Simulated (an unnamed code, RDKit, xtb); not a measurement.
**C6H5ClF2: ranking a sample of isomers**

A sample of isomers of C6H5ClF2 is drawn. Aim: find which of them has the lowest free energy at 298.15 K, then its properties. The sample is small against all isomers, and the most stable one of this formula need not be in it.

Plan: many cheap relaxations first (GFN2-xTB), then density-functional screening, relaxation at PBE-D3(BJ)/def2-SVP, vibrations (at GFN2-xTB) and a final energy. The numbers are computed, not measured.

## 1. Candidates

Isomers were taken from a list of plausible structures; this is a sample, not all of them. That gives 14 candidates.

```csv
label,SMILES,spin
c163,F[C@@]12[C@H]3[C@@H](Cl)[C@@H]1C[C@@]32F,singlet
c174,C#C/C=C\CC(F)(F)Cl,singlet
c289,C#C/C(F)=C(/CF)CCl,singlet
c308,F[C@H]1[C@]23C[C@]12[C@]3(F)CCl,singlet
c349,F/C=C1/CC/C1=C(/F)Cl,singlet
c380,C=C(/C=C/F)/C=C(\F)Cl,singlet
c420,C#C[C@@H]1C[C@@H](F)[C@]1(F)Cl,singlet
c479,C#CC(F)(F)[C@H](Cl)C=C,singlet
c519,FC1=CCCC(F)=C1Cl,singlet
c659,FC(F)[C@@H]1[C@@]23C[C@@]12[C@H]3Cl,singlet
c775,FC(F)C1=C(Cl)CC=C1,singlet
c887,F[C@@H]1[C@H]2[C@H]3[C@]1(F)C[C@]23Cl,singlet
c930,C#CC/C=C/C(F)(F)Cl,singlet
c980,FCC#C/C=C(/F)CCl,singlet
```

Candidates are built by distance geometry, with a force field where one applies, in up to four conformers (letters a to d).

## 2. Search with GFN2-xTB

All 27 starts are relaxed the same way. One of them, c349a (taken from a list of plausible isomers, embedded by distance geometry and MMFF94), in full:

Input file start.xyz:

```xyz
14
c349a
C     -1.567427    -1.496316     1.918409
C     -0.845689    -0.921914     0.918271
C     -0.222936     0.459073     0.746471
C      0.217293     0.007904    -0.614611
C     -0.409105    -1.357720    -0.343940
C     -0.490536    -2.487988    -1.077472
Cl     0.234789    -2.668030    -2.622946
F     -1.977959    -2.722394     1.897287
F     -1.136771    -3.536354    -0.457440
H     -1.789760    -0.926229     2.873599
H     -0.897391     1.273539     0.721079
H      0.582371     0.753442     1.429335
H     -0.168474     0.533245    -1.497636
H      1.318910    -0.011752    -0.721048
```

Run with:

```
xtb start.xyz --gfn 2 --opt
```

Output, cut to the lines that bear on the results:

```text
* xtb version 6.7.1
[...]
          :  # basis functions                  47          :
[...]
          :  # electrons                        50          :
[...]
          :  Hamiltonian                  GFN2-xTB          :
[...]
          :  net charge                          0          :
          :  unpaired electrons                  0          :
[...]
   *** convergence criteria satisfied after 15 iterations ***
[...]
   *** GEOMETRY OPTIMIZATION CONVERGED AFTER 9 ITERATIONS ***
[...]
   *** convergence criteria satisfied after 3 iterations ***
[...]
         ::                     SUMMARY                     ::
         :::::::::::::::::::::::::::::::::::::::::::::::::::::
         :: total energy             -29.351383449944 Eh    ::
         :: gradient norm              0.000476139830 Eh/a0 ::
         :: HOMO-LUMO gap              3.324288014265 eV    ::
         ::.................................................::
         :: SCC energy               -29.632313846391 Eh    ::
         :: -> isotropic ES            0.024534235516 Eh    ::
         :: -> anisotropic ES         -0.000531527003 Eh    ::
         :: -> anisotropic XC         -0.000911661676 Eh    ::
         :: -> dispersion             -0.010712343935 Eh    ::
         :: repulsion energy           0.280930396448 Eh    ::
         :: add. restraining           0.000000000000 Eh    ::
         :: total charge              -0.000000000000 e     ::
         :::::::::::::::::::::::::::::::::::::::::::::::::::::
[...]
        25        2.0000           -0.3962768             -10.7832 (HOMO)
        26                         -0.2741114              -7.4590 (LUMO)
[...]
     #   Z          covCN         q      C6AA      α(0)
     1   6          2.692     0.111    25.537     8.271
     2   6          3.182     0.003    27.524     8.563
     3   6          4.049    -0.066    21.682     6.614
     4   6          4.043    -0.061    21.584     6.599
     5   6          3.229    -0.011    27.479     8.513
     6   6          2.658     0.227    23.227     7.885
     7  17          0.960    -0.129   103.166    15.539
     8   9          0.786    -0.197    11.207     3.954
     9   9          0.813    -0.174    10.973     3.913
    10   1          0.926     0.060     2.196     2.318
    11   1          0.925     0.058     2.223     2.332
    12   1          0.925     0.058     2.221     2.331
    13   1          0.925     0.061     2.187     2.313
    14   1          0.925     0.061     2.187     2.313
[...]
     #   Z sym  total        # sym  WBO       # sym  WBO       # sym  WBO
 ---------------------------------------------------------------------------
     1   6      3.882 --     2      1.768     8      0.986    10      0.956
     2   6      3.983 --     1      1.768     5      1.074     3      1.004
     3   6      3.990 --     2      1.004     4      0.999    11      0.969
                            12      0.969
     4   6      3.989 --     5      1.006     3      0.999    14      0.967
                            13      0.967
     5   6      3.979 --     6      1.701     2      1.074     4      1.006
     6   6      3.839 --     5      1.701     9      0.993     7      0.987
     7  17      1.164 --     6      0.987
     8   9      1.131 --     1      0.986
     9   9      1.158 --     6      0.993
    10   1      0.995 --     1      0.956
    11   1      0.996 --     3      0.969
[...]
molecular dipole:
                 x           y           z       tot (Debye)
 q only:        0.421       1.600       0.372
   full:        0.517       1.602       0.175       4.301
molecular quadrupole (traceless):
[...]
          | TOTAL ENERGY              -29.351383449944 Eh   |
          | GRADIENT NORM               0.000476139830 Eh/α |
          | HOMO-LUMO GAP               3.324288014265 eV   |
           -------------------------------------------------
[...]
```

## 3. What the search left

27 of the 27 relaxations converged; 1 ended on a minimum already found. 26 distinct structures remain, the lowest 22 here:

```csv
label,start,SMILES after,spin,energy (kcal/mol)
c775a,drawn,FC(F)C1=C(Cl)CC=C1,singlet,0.0
c775b,drawn,FC(F)C1=C(Cl)CC=C1,singlet,1.4
c519a,drawn,FC1=CCCC(F)=C1Cl,singlet,2.6
c349a,drawn,F/C=C1/CC/C1=C(/F)Cl,singlet,21.2
c887a,drawn,F[C@@H]1[C@H]2[C@H]3[C@]1(F)C[C@]23Cl,singlet,22.5
c163a,drawn,F[C@@]12[C@H]3[C@@H](Cl)[C@@H]1C[C@@]32F,singlet,31.5
c380a,drawn,C=C(/C=C/F)/C=C(\F)Cl,singlet,33.2
c420a,drawn,C#C[C@@H]1C[C@@H](F)[C@]1(F)Cl,singlet,36.8
c420b,drawn,C#C[C@@H]1C[C@@H](F)[C@]1(F)Cl,singlet,37.0
c980a,drawn,FCC#C/C=C(/F)CCl,singlet,39.7
c174a,drawn,C#C/C=C\CC(F)(F)Cl,singlet,41.3
c174b,drawn,C#C/C=C\CC(F)(F)Cl,singlet,41.7
c289a,drawn,C#C/C(F)=C(/CF)CCl,singlet,43.5
c289b,drawn,C#C/C(F)=C(/CF)CCl,singlet,43.5
c930c,drawn,C#CC/C=C/C(F)(F)Cl,singlet,44.5
c930a,drawn,C#CC/C=C/C(F)(F)Cl,singlet,44.8
c930b,drawn,C#CC/C=C/C(F)(F)Cl,singlet,44.8
c174c,drawn,C#C/C=C\CC(F)(F)Cl,singlet,45.6
c930d,drawn,C#CC/C=C/C(F)(F)Cl,singlet,45.9
c479a,drawn,C#CC(F)(F)[C@H](Cl)C=C,singlet,52.2
c479c,drawn,C#CC(F)(F)[C@H](Cl)C=C,singlet,52.7
c479d,drawn,C#CC(F)(F)[C@H](Cl)C=C,singlet,53.1
```

## 4. Single points on the low minima

A choice of the minima (the low ones first, few conformers of a pattern, up to a cap) and the lowest that fell apart get a single point at r2SCAN-D4/def2-SVP on the tight-binding geometry, and one at HF/STO-3G for comparison. The lowest singlets are also tried as triplets at the same geometry (label ending in t). The first, c775a:

Input file input.yaml:

```yaml
crystal:
  periodic: [false, false, false]
  atoms:
    - {symbol: C, position_ang: [1.046317, -2.241476, 0.509260]}
    - {symbol: C, position_ang: [-0.084953, -1.295156, 0.285127]}
    - {symbol: C, position_ang: [-0.626075, -0.443040, 1.179465]}
    - {symbol: C, position_ang: [-1.737677, 0.326149, 0.544509]}
    - {symbol: C, position_ang: [-1.747130, -0.221185, -0.844298]}
    - {symbol: C, position_ang: [-0.790904, -1.149316, -0.975143]}
    - {symbol: Cl, position_ang: [-0.169747, -0.215491, 2.806643]}
    - {symbol: F, position_ang: [0.669171, -3.524915, 0.267508]}
    - {symbol: F, position_ang: [2.071022, -1.993269, -0.348243]}
    - {symbol: H, position_ang: [1.445790, -2.195506, 1.534034]}
    - {symbol: H, position_ang: [-2.686322, 0.166391, 1.059395]}
    - {symbol: H, position_ang: [-1.542338, 1.400389, 0.560272]}
    - {symbol: H, position_ang: [-2.437664, 0.112197, -1.595224]}
    - {symbol: H, position_ang: [-0.545227, -1.722645, -1.849030]}
basis:
  gaussian: {orbitals: def2-SVP}
hamiltonian: {xc: r2scan, dispersion: d4}
scf: {lower_state_search: off}
```

Run with:

```
dft run input.yaml --threads 4 --pin off --max-ram 7830MiB --events-out events.jsonl --progress --plain --runs-dir runs
```

Output, cut to the lines that bear on the results:

```text
Warning: RAYON_NUM_THREADS=4 ignored (pool sized by the plan → 4); use --threads N
Functional definition: r2SCAN
  name "r2SCAN"
[...]
1729 factors; their error is unknown
[...]
mean field -24239.36253016 eV, -890.7801429535 hartree, gradient 2.8e-6 eV, S^2 0.000000; 0 other end points of the search recorded, 0 dependent functions left out
reference -24239.36253888 eV, -890.7801432739 hartree; 38, 38 occupied and 117, 117 virtual orbitals, 1729 factors
Total energy: -24239.46916521 eV, -890.7840617193 hartree
Checks for a lower state left out: stability, starts, cluster_reference, orbital_swaps, neighbouring_geometries, increment
```

It took 2.9 s on 4 threads of Arm Neoverse V1, shared host; peak memory 0.22 GiB.

Relative energies in kcal/mol, each column from its lowest structure that stays in one piece:

```csv
label,SMILES,spin,GFN2-xTB,HF/STO-3G,r2SCAN-D4/def2-SVP
c775a,FC(F)C1=C(Cl)CC=C1,singlet,0.0,8.5,0.0
c775b,FC(F)C1=C(Cl)CC=C1,singlet,1.4,10.2,2.3
c519a,FC1=CCCC(F)=C1Cl,singlet,2.6,0.0,5.1
c349a,F/C=C1/CC/C1=C(/F)Cl,singlet,21.2,29.1,31.5
c887a,F[C@@H]1[C@H]2[C@H]3[C@]1(F)C[C@]23Cl,singlet,22.5,22.0,38.9
c775at,FC(F)C1=C(Cl)CC=C1,triplet,–,–,65.8
c519at,FC1=CCCC(F)=C1Cl,triplet,–,–,67.7
```

## 5. Refinement at PBE-D3(BJ)/def2-SVP

3 candidates are relaxed at PBE-D3(BJ)/def2-SVP (chosen among the lowest in one piece, one conformer a pattern). The first, c775a:

Edit input.yaml of step 4 so:

```diff
@@ -18,4 +18,10 @@
 basis:
-  gaussian: {orbitals: def2-SVP}
-hamiltonian: {xc: r2scan, dispersion: d4}
-scf: {lower_state_search: off}
+  gaussian:
+    orbitals: def2-SVP
+hamiltonian:
+  xc: pbe
+  dispersion: d3bj
+scf:
+  lower_state_search: "off"
+relax:
+  f_tol: 0.006
```

Run with:

```
dft run input.yaml --threads 4 --pin off --max-ram 7830MiB --events-out events.jsonl --progress --plain --runs-dir runs
```

Output, cut to the lines that bear on the results:

```text
Warning: RAYON_NUM_THREADS=4 ignored (pool sized by the plan → 4); use --threads N
[...]
Functional definition: PBE
  name "PBE"
[...]
1729 factors; their error is unknown
[...]
mean field -24227.91727144 eV, -890.3595374532 hartree, gradient 2.9e-6 eV, S^2 0.000000; 0 other end points of the search recorded, 0 dependent functions left out
[...]
reference -24227.91730368 eV, -890.3595386382 hartree; 38, 38 occupied and 117, 117 virtual orbitals, 1729 factors
relax step   1: F+E_penalty+E_count = -24228.31014664 eV  Δ(F+E_penalty+E_count) = +0.000e0 eV  max|allowed force component| = 7.708e-1 eV/Å  Δτ_max = 0.0000 Å  (21 SCF iters, accepted)
[...]
relax step   5: F+E_penalty+E_count = -24228.40955051 eV  Δ(F+E_penalty+E_count) = -3.750e-5 eV  max|allowed force component| = 1.817e-2 eV/Å  Δτ_max = 0.0032 Å  (24 SCF iters, accepted)
[...]
Atom 5 at    -0.786920    -1.157355    -0.987835 Å, force    -0.000040    -0.001950     0.001324 eV/Å
Atom 6 at    -0.160762    -0.207141     2.833591 Å, force     0.000022    -0.000009    -0.000867 eV/Å
Atom 7 at     0.656685    -3.542688     0.270722 Å, force     0.000330     0.000783     0.000265 eV/Å
Atom 8 at     2.087618    -1.984644    -0.355948 Å, force    -0.000597    -0.000042     0.001013 eV/Å
Atom 9 at     1.455319    -2.197167     1.555939 Å, force    -0.000285     0.000196    -0.000262 eV/Å
Atom 10 at    -2.702668     0.171108     1.082374 Å, force     0.000836    -0.000988     0.000244 eV/Å
Atom 11 at    -1.549701     1.425820     0.580752 Å, force    -0.000283    -0.000868     0.000164 eV/Å
Atom 12 at    -2.460393     0.119795    -1.633436 Å, force     0.001027    -0.000276    -0.000417 eV/Å
Atom 13 at    -0.546617    -1.737586    -1.888788 Å, force    -0.000976     0.001192    -0.000503 eV/Å
Dipole moment:    -0.374107     0.365531     0.053459 e Å
Checks for a lower state left out: stability, starts, cluster_reference, orbital_swaps, neighbouring_geometries, increment
```

Wall time 9.9 s (4 threads of Arm Neoverse V1, shared host); peak memory 0.22 GiB.

Energy change by step (eV): 0.0000, -0.0901, -0.0991, -0.0994, -0.0994, -0.0994.

After the run. Bond lengths: C1–C2 1.492 Å, C2–C3 1.367 Å, C3–C4 1.503 Å, C4–C5 1.505 Å, C2–C6 1.470 Å, C5–C6 1.361 Å, C3–Cl7 1.726 Å, C1–F8 1.373 Å, C1–F9 1.373 Å, C1–H10 1.113 Å, C4–H11 1.113 Å, C4–H12 1.113 Å, C5–H13 1.098 Å, C6–H14 1.098 Å. Some angles: C1–C2–C3 127.3°, C1–C2–C6 124.7°, C3–C2–C6 108.0°, C2–C1–F8 110.1°, C2–C1–F9 110.1°, F8–C1–F9 106.9°, C2–C3–C4 110.1°, C2–C3–Cl7 127.4°, C4–C3–Cl7 122.5°, C3–C4–C5 102.8°.

[end of part 1 of 2]
